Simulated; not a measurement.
# CH₇AlBGaSi: geometry optimisation

Aim: relax CH₇AlBGaSi at this level.

Program: an electronic-structure code. Level of theory: RKS B3LYP-D4/def2-SVP. These are calculated values, not measurements.

## 1. Where the work starts

SMILES `[BH2][Ga]1[CH2][SiH2][AlH]1`, 12 atoms, charge 0, spin multiplicity 1.

Atoms are counted from 1 here; the program's logs count them from 0.

Bond lengths: B1–Ga2 2.031 Å, B1–H6 1.221 Å, B1–H7 1.221 Å, Ga2–C3 2.025 Å, Ga2–Al5 2.608 Å, C3–Si4 1.916 Å, C3–H8 1.115 Å, C3–H9 1.109 Å, Si4–Al5 2.472 Å, Si4–H10 1.512 Å, Si4–H11 1.517 Å, Al5–H12 1.611 Å. Angles: Ga2–B1–H6 121.3°, Ga2–B1–H7 120.9°, H6–B1–H7 117.0°, B1–Ga2–C3 139.9°, B1–Ga2–Al5 135.9°, C3–Ga2–Al5 83.3°, Ga2–C3–Si4 101.5°, Ga2–C3–H8 105.0°, Ga2–C3–H9 115.6°, Si4–C3–H8 108.6°, Si4–C3–H9 117.2°, H8–C3–H9 108.0°, C3–Si4–Al5 89.3°, C3–Si4–H10 115.2°, C3–Si4–H11 107.8°, Al5–Si4–H10 129.9°, Al5–Si4–H11 105.9°, H10–Si4–H11 106.5° and more.

As a file:

```
B    -2.8414    0.8904    0.0182
Ga   -0.8846    0.4069    0.2682
C     0.2819   -1.2180    0.5825
Si    1.8046   -0.8136   -0.5080
Al    1.4035    1.5950   -0.1242
H    -3.5073    1.3379    0.9383
H    -3.3419    0.9219   -1.0950
H     0.5851   -1.1537    1.6540
H    -0.2104   -2.1987    0.4232
H     3.0345   -1.6491   -0.2315
H     1.4215   -1.0738   -1.9528
H     2.2545    2.9547    0.0270
```

## 2. Relaxation

Contents of input.yaml:

```yaml
crystal:
  periodic: [false, false, false]
  atoms:
    - { symbol: B, position_ang: [-2.841438, 0.890429, 0.01821] }
    - { symbol: Ga, position_ang: [-0.884633, 0.406892, 0.268206] }
    - { symbol: C, position_ang: [0.281898, -1.218049, 0.582531] }
    - { symbol: Si, position_ang: [1.804593, -0.813591, -0.507966] }
    - { symbol: Al, position_ang: [1.403479, 1.595025, -0.124214] }
    - { symbol: H, position_ang: [-3.507263, 1.337944, 0.93832] }
    - { symbol: H, position_ang: [-3.341885, 0.921891, -1.094999] }
    - { symbol: H, position_ang: [0.585108, -1.15365, 1.654027] }
    - { symbol: H, position_ang: [-0.210388, -2.198709, 0.423197] }
    - { symbol: H, position_ang: [3.034505, -1.649097, -0.231469] }
    - { symbol: H, position_ang: [1.421506, -1.073807, -1.952845] }
    - { symbol: H, position_ang: [2.254529, 2.954723, 0.027002] }
basis:
  gaussian: { orbitals: def2-SVP }
hamiltonian:
  xc: { name: B3LYP }
  dispersion: d4
output:
  forces: true
relax:
  f_tol: 0.003
  max_steps: 120
```

Command:

```console
> dft run input.yaml --threads 1 --pin off --max-ram 2560MiB --backend cpu --events-out ev --progress --plain --runs-dir out
```

The log of the run:

```text
Warning: RAYON_NUM_THREADS=1 ignored (pool sized by the plan → 1); use --threads N
The last accepted step is kept in <dir> (removed where the run ends without a failure and the disk answers)
Engine: dft, aarch64-unknown-linux-gnu
Functional definition: B3LYP
  parameter a0 = 0.2
  parameter ax = 0.72
  parameter ac = 0.81
  exchange = (1 - a0 - ax)*slater_x + ax*b88_x + a0*exact_x
  correlation = (1 - ac)*vwn_rpa_c + ac*lyp_c
1391 factors; integrals over basis functions are off by at most 4.5e-4 eV
mean field evaluation 1: about -68658.9437 eV, gradient 5.8e1 eV
mean field evaluation 2: about -68620.7063 eV, gradient 1.0e2 eV
mean field evaluation 4: about -68667.8490 eV, gradient 9.9e0 eV
mean field evaluation 8: about -68667.9677 eV, gradient 6.4e-1 eV
mean field evaluation 16: about -68667.9692 eV, gradient 1.3e-4 eV
mean field -68667.96915116 eV, -2523.5013214841 hartree, gradient 2.3e-5 eV, S^2 0.000000; 0 other end points of the search recorded, 0 dependent functions left out
the calculation of the forces begins
reference -68667.96946942 eV, -2523.5013331796 hartree; 38, 38 occupied and 93, 93 virtual orbitals, 1391 factors
relax step   1: F+E_penalty+E_count = -68668.47787921 eV  Δ(F+E_penalty+E_count) = +0.000e0 eV  max|allowed force component| = 3.792e-1 eV/Å  Δτ_max = 0.0000 Å  (29 SCF iters, accepted)
these checks for a lower state are left out or cut short: starts, cluster_reference, orbital_swaps, neighbouring_geometries, increment
1391 factors; integrals over basis functions are off by at most 4.3e-4 eV
mean field -68667.98174828 eV, -2523.5017844195 hartree, gradient 7.8e-5 eV, S^2 0.000000; 0 other end points of the search recorded, 0 dependent functions left out
the calculation of the forces begins
reference -68667.98206556 eV, -2523.5017960793 hartree; 38, 38 occupied and 93, 93 virtual orbitals, 1391 factors
relax step   2: F+E_penalty+E_count = -68668.49067050 eV  Δ(F+E_penalty+E_count) = -1.279e-2 eV  max|allowed force component| = 1.589e-1 eV/Å  Δτ_max = 0.0261 Å  (27 SCF iters, accepted)
these checks for a lower state are left out or cut short: starts, cluster_reference, orbital_swaps, neighbouring_geometries, increment
1391 factors; integrals over basis functions are off by at most 4.3e-4 eV
mean field -68667.98532687 eV, -2523.5019159301 hartree, gradient 7.8e-5 eV, S^2 0.000000; 0 other end points of the search recorded, 0 dependent functions left out
the calculation of the forces begins
reference -68667.98564369 eV, -2523.5019275734 hartree; 38, 38 occupied and 93, 93 virtual orbitals, 1391 factors
relax step   3: F+E_penalty+E_count = -68668.49388792 eV  Δ(F+E_penalty+E_count) = -3.217e-3 eV  max|allowed force component| = 4.782e-2 eV/Å  Δτ_max = 0.0281 Å  (27 SCF iters, accepted)
these checks for a lower state are left out or cut short: starts, cluster_reference, orbital_swaps, neighbouring_geometries, increment
1391 factors; integrals over basis functions are off by at most 4.2e-4 eV
mean field evaluation 32: about -68667.9882 eV, gradient 5.2e-2 eV
mean field -68667.98825068 eV, -2523.5020233782 hartree, gradient 7.8e-5 eV, S^2 0.000000; 0 other end points of the search recorded, 0 dependent functions left out
the calculation of the forces begins
reference -68667.98856723 eV, -2523.5020350113 hartree; 38, 38 occupied and 93, 93 virtual orbitals, 1391 factors
relax step   4: F+E_penalty+E_count = -68668.49623716 eV  Δ(F+E_penalty+E_count) = -2.349e-3 eV  max|allowed force component| = 7.566e-2 eV/Å  Δτ_max = 0.0325 Å  (28 SCF iters, accepted)
these checks for a lower state are left out or cut short: starts, cluster_reference, orbital_swaps, neighbouring_geometries, increment
1391 factors; integrals over basis functions are off by at most 4.3e-4 eV
mean field -68667.99154927 eV, -2523.5021445992 hartree, gradient 1.9e-5 eV, S^2 0.000000; 0 other end points of the search recorded, 0 dependent functions left out
the calculation of the forces begins
reference -68667.99186598 eV, -2523.5021562382 hartree; 38, 38 occupied and 93, 93 virtual orbitals, 1391 factors
relax step   5: F+E_penalty+E_count = -68668.49872694 eV  Δ(F+E_penalty+E_count) = -2.490e-3 eV  max|allowed force component| = 6.832e-2 eV/Å  Δτ_max = 0.0619 Å  (30 SCF iters, accepted)
these checks for a lower state are left out or cut short: starts, cluster_reference, orbital_swaps, neighbouring_geometries, increment
1391 factors; integrals over basis functions are off by at most 4.3e-4 eV
mean field -68667.99262561 eV, -2523.5021841542 hartree, gradient 8.1e-5 eV, S^2 0.000000; 0 other end points of the search recorded, 0 dependent functions left out
the calculation of the forces begins
reference -68667.99294270 eV, -2523.5021958067 hartree; 38, 38 occupied and 93, 93 virtual orbitals, 1391 factors
relax step   6: F+E_penalty+E_count = -68668.49956889 eV  Δ(F+E_penalty+E_count) = -8.420e-4 eV  max|allowed force component| = 3.638e-2 eV/Å  Δτ_max = 0.0337 Å  (28 SCF iters, accepted)
these checks for a lower state are left out or cut short: starts, cluster_reference, orbital_swaps, neighbouring_geometries, increment
1391 factors; integrals over basis functions are off by at most 4.3e-4 eV
mean field -68667.99276834 eV, -2523.5021893994 hartree, gradient 1.3e-5 eV, S^2 0.000000; 0 other end points of the search recorded, 0 dependent functions left out
the calculation of the forces begins
reference -68667.99308537 eV, -2523.5022010499 hartree; 38, 38 occupied and 93, 93 virtual orbitals, 1391 factors
relax step   7: F+E_penalty+E_count = -68668.49991754 eV  Δ(F+E_penalty+E_count) = -3.487e-4 eV  max|allowed force component| = 1.989e-2 eV/Å  Δτ_max = 0.0070 Å  (26 SCF iters, accepted)
these checks for a lower state are left out or cut short: starts, cluster_reference, orbital_swaps, neighbouring_geometries, increment
1391 factors; integrals over basis functions are off by at most 4.2e-4 eV
mean field -68667.99281831 eV, -2523.5021912357 hartree, gradient 8.1e-5 eV, S^2 0.000000; 0 other end points of the search recorded, 0 dependent functions left out
the calculation of the forces begins
reference -68667.99313543 eV, -2523.5022028895 hartree; 38, 38 occupied and 93, 93 virtual orbitals, 1391 factors
relax step   8: F+E_penalty+E_count = -68668.49995124 eV  Δ(F+E_penalty+E_count) = -3.369e-5 eV  max|allowed force component| = 4.586e-2 eV/Å  Δτ_max = 0.0353 Å  (28 SCF iters, accepted)
these checks for a lower state are left out or cut short: starts, cluster_reference, orbital_swaps, neighbouring_geometries, increment
1391 factors; integrals over basis functions are off by at most 4.2e-4 eV
mean field -68667.99316633 eV, -2523.5022040253 hartree, gradient 7.9e-5 eV, S^2 0.000000; 0 other end points of the search recorded, 0 dependent functions left out
the calculation of the forces begins
reference -68667.99348342 eV, -2523.5022156781 hartree; 38, 38 occupied and 93, 93 virtual orbitals, 1391 factors
relax step   9: F+E_penalty+E_count = -68668.50031465 eV  Δ(F+E_penalty+E_count) = -3.634e-4 eV  max|allowed force component| = 1.101e-2 eV/Å  Δτ_max = 0.0136 Å  (29 SCF iters, accepted)
these checks for a lower state are left out or cut short: starts, cluster_reference, orbital_swaps, neighbouring_geometries, increment
1391 factors; integrals over basis functions are off by at most 4.1e-4 eV
mean field evaluation 64: about -68667.9917 eV, gradient 4.8e-1 eV
mean field -68667.99313227 eV, -2523.5022027736 hartree, gradient 1.4e-5 eV, S^2 0.000000; 0 other end points of the search recorded, 0 dependent functions left out
the calculation of the forces begins
reference -68667.99344950 eV, -2523.5022144316 hartree; 38, 38 occupied and 93, 93 virtual orbitals, 1391 factors
relax step  10: F+E_penalty+E_count = -68668.50016354 eV  Δ(F+E_penalty+E_count) = +1.511e-4 eV  max|allowed force component| = 3.040e-2 eV/Å  Δτ_max = 0.0204 Å  (26 SCF iters, rejected (line search))
these checks for a lower state are left out or cut short: starts, cluster_reference, orbital_swaps, neighbouring_geometries, increment
1391 factors; integrals over basis functions are off by at most 4.2e-4 eV
mean field -68667.99329862 eV, -2523.5022088867 hartree, gradient 1.3e-5 eV, S^2 0.000000; 0 other end points of the search recorded, 0 dependent functions left out
the calculation of the forces begins
reference -68667.99361577 eV, -2523.5022205419 hartree; 38, 38 occupied and 93, 93 virtual orbitals, 1391 factors
relax step  11: F+E_penalty+E_count = -68668.50039649 eV  Δ(F+E_penalty+E_count) = -8.184e-5 eV  max|allowed force component| = 1.009e-2 eV/Å  Δτ_max = 0.0086 Å  (25 SCF iters, accepted)
these checks for a lower state are left out or cut short: starts, cluster_reference, orbital_swaps, neighbouring_geometries, increment
1391 factors; integrals over basis functions are off by at most 4.1e-4 eV
mean field -68667.99341317 eV, -2523.5022130965 hartree, gradient 1.2e-5 eV, S^2 0.000000; 0 other end points of the search recorded, 0 dependent functions left out
the calculation of the forces begins
reference -68667.99373036 eV, -2523.5022247530 hartree; 38, 38 occupied and 93, 93 virtual orbitals, 1391 factors
relax step  12: F+E_penalty+E_count = -68668.50042880 eV  Δ(F+E_penalty+E_count) = -3.232e-5 eV  max|allowed force component| = 5.184e-3 eV/Å  Δτ_max = 0.0073 Å  (23 SCF iters, accepted)
these checks for a lower state are left out or cut short: starts, cluster_reference, orbital_swaps, neighbouring_geometries, increment
1391 factors; integrals over basis functions are off by at most 4.1e-4 eV
mean field -68667.99347447 eV, -2523.5022153490 hartree, gradient 2.6e-5 eV, S^2 0.000000; 0 other end points of the search recorded, 0 dependent functions left out
the calculation of the forces begins
reference -68667.99379168 eV, -2523.5022270062 hartree; 38, 38 occupied and 93, 93 virtual orbitals, 1391 factors
relax step  13: F+E_penalty+E_count = -68668.50042839 eV  Δ(F+E_penalty+E_count) = +4.097e-7 eV  max|allowed force component| = 1.294e-2 eV/Å  Δτ_max = 0.0064 Å  (23 SCF iters, rejected (line search))
these checks for a lower state are left out or cut short: starts, cluster_reference, orbital_swaps, neighbouring_geometries, increment
1391 factors; integrals over basis functions are off by at most 4.1e-4 eV
mean field -68667.99343624 eV, -2523.5022139443 hartree, gradient 7.1e-5 eV, S^2 0.000000; 0 other end points of the search recorded, 0 dependent functions left out
the calculation of the forces begins
reference -68667.99375342 eV, -2523.5022256004 hartree; 38, 38 occupied and 93, 93 virtual orbitals, 1391 factors
relax step  14: F+E_penalty+E_count = -68668.50043723 eV  Δ(F+E_penalty+E_count) = -8.425e-6 eV  max|allowed force component| = 5.876e-3 eV/Å  Δτ_max = 0.0031 Å  (22 SCF iters, accepted)
these checks for a lower state are left out or cut short: starts, cluster_reference, orbital_swaps, neighbouring_geometries, increment
1391 factors; integrals over basis functions are off by at most 4.1e-4 eV
mean field evaluation 96: about -68667.9935 eV, gradient 1.5e-5 eV
mean field -68667.99349095 eV, -2523.5022159549 hartree, gradient 1.5e-5 eV, S^2 0.000000; 0 other end points of the search recorded, 0 dependent functions left out
the calculation of the forces begins
reference -68667.99380813 eV, -2523.5022276110 hartree; 38, 38 occupied and 93, 93 virtual orbitals, 1391 factors
relax step  15: F+E_penalty+E_count = -68668.50044567 eV  Δ(F+E_penalty+E_count) = -8.444e-6 eV  max|allowed force component| = 2.730e-3 eV/Å  Δτ_max = 0.0046 Å  (24 SCF iters, accepted)
1391 factors; integrals over basis functions are off by at most 4.1e-4 eV
mean field -68667.99349095 eV, -2523.5022159549 hartree, gradient 1.5e-5 eV, S^2 0.000000; 1 other end points of the search recorded, 0 dependent functions left out
the calculation of the forces begins
reference -68667.99380813 eV, -2523.5022276110 hartree; 38, 38 occupied and 93, 93 virtual orbitals, 1391 factors
Total energy: -68668.50076285 eV, -2523.5208578533 hartree
Atom 0 at    -2.868875     0.877125     0.074638 Å, force     0.002562    -0.001849     0.002730 eV/Å
Atom 1 at    -0.844335     0.540304     0.216124 Å, force    -0.002438    -0.000171     0.001953 eV/Å
Atom 2 at     0.230868    -1.164976     0.497854 Å, force    -0.001334     0.001563    -0.000411 eV/Å
Atom 3 at     1.836904    -0.819867    -0.477865 Å, force     0.000483    -0.000012    -0.000251 eV/Å
Atom 4 at     1.484955     1.606477    -0.153846 Å, force     0.000712    -0.000884    -0.000359 eV/Å
Atom 5 at    -3.527026     1.210173     1.032880 Å, force     0.000327     0.000554    -0.001434 eV/Å
Atom 6 at    -3.439271     0.850599    -0.991484 Å, force    -0.000689     0.000672    -0.001122 eV/Å
Atom 7 at     0.470117    -1.162413     1.580675 Å, force    -0.000850     0.000346     0.000060 eV/Å
Atom 8 at    -0.292747    -2.108707     0.276103 Å, force     0.000175    -0.000743    -0.000282 eV/Å
Atom 9 at     3.017707    -1.649141    -0.070313 Å, force     0.000369    -0.000032     0.000015 eV/Å
Atom 10 at     1.579360    -1.120195    -1.928969 Å, force     0.000791    -0.000072    -0.000584 eV/Å
Atom 11 at     2.352355     2.940624    -0.055798 Å, force    -0.000107     0.000629    -0.000314 eV/Å
Dipole moment:    -0.061277     0.079567     0.117450 e Å
```

Wall time 2.6 min (1 thread of Arm Neoverse V1, shared host); peak memory 0.35 GiB.

The steps of the relaxation:

```csv
step,energy from step 1 (eV),largest force component (eV/Å)
1,0.0000,0.3792
2,-0.0128,0.1589
3,-0.0160,0.0478
4,-0.0184,0.0757
5,-0.0208,0.0683
6,-0.0217,0.0364
7,-0.0220,0.0199
8,-0.0221,0.0459
9,-0.0224,0.0110
10,-0.0223,0.0304
11,-0.0225,0.0101
12,-0.0226,0.0052
13,-0.0225,0.0129
14,-0.0226,0.0059
15,-0.0226,0.0027
```

Bonds that changed most:

```csv
bond,before (Å),after (Å),change (Å)
B1–Ga2,2.031,2.057,+0.026
Ga2–Al5,2.608,2.588,-0.020
Al5–H12,1.611,1.594,-0.017
Si4–H11,1.517,1.504,-0.013
Si4–H10,1.512,1.499,-0.013
B1–H7,1.221,1.209,-0.012
B1–H6,1.221,1.209,-0.011
Ga2–C3,2.025,2.036,+0.011
```

## 3. Summary of results

| quantity | value |
| --- | --- |
| energy gained | 0.0226 eV |
| root mean square move | 0.137 Å |
| dipole moment | 0.74 D |

What this shows: Bond lengths: B1–Ga2 2.057 Å, B1–H6 1.209 Å, B1–H7 1.209 Å, Ga2–C3 2.036 Å, Ga2–Al5 2.588 Å, C3–Si4 1.911 Å, C3–H8 1.109 Å, C3–H9 1.102 Å, Si4–Al5 2.473 Å, Si4–H10 1.499 Å, Si4–H11 1.504 Å, Al5–H12 1.594 Å. Angles: Ga2–B1–H6 121.7°, Ga2–B1–H7 121.4°, H6–B1–H7 116.6°, B1–Ga2–C3 131.8°, B1–Ga2–Al5 143.9°, C3–Ga2–Al5 83.7°, Ga2–C3–Si4 102.8°, Ga2–C3–H8 104.3°, Ga2–C3–H9 116.0°, Si4–C3–H8 108.5°, Si4–C3–H9 116.8°, H8–C3–H9 107.5°, C3–Si4–Al5 89.5°, C3–Si4–H10 115.0°, C3–Si4–H11 108.2°, Al5–Si4–H10 128.3°, Al5–Si4–H11 107.3°, H10–Si4–H11 106.7° and more. No frequencies were computed here.
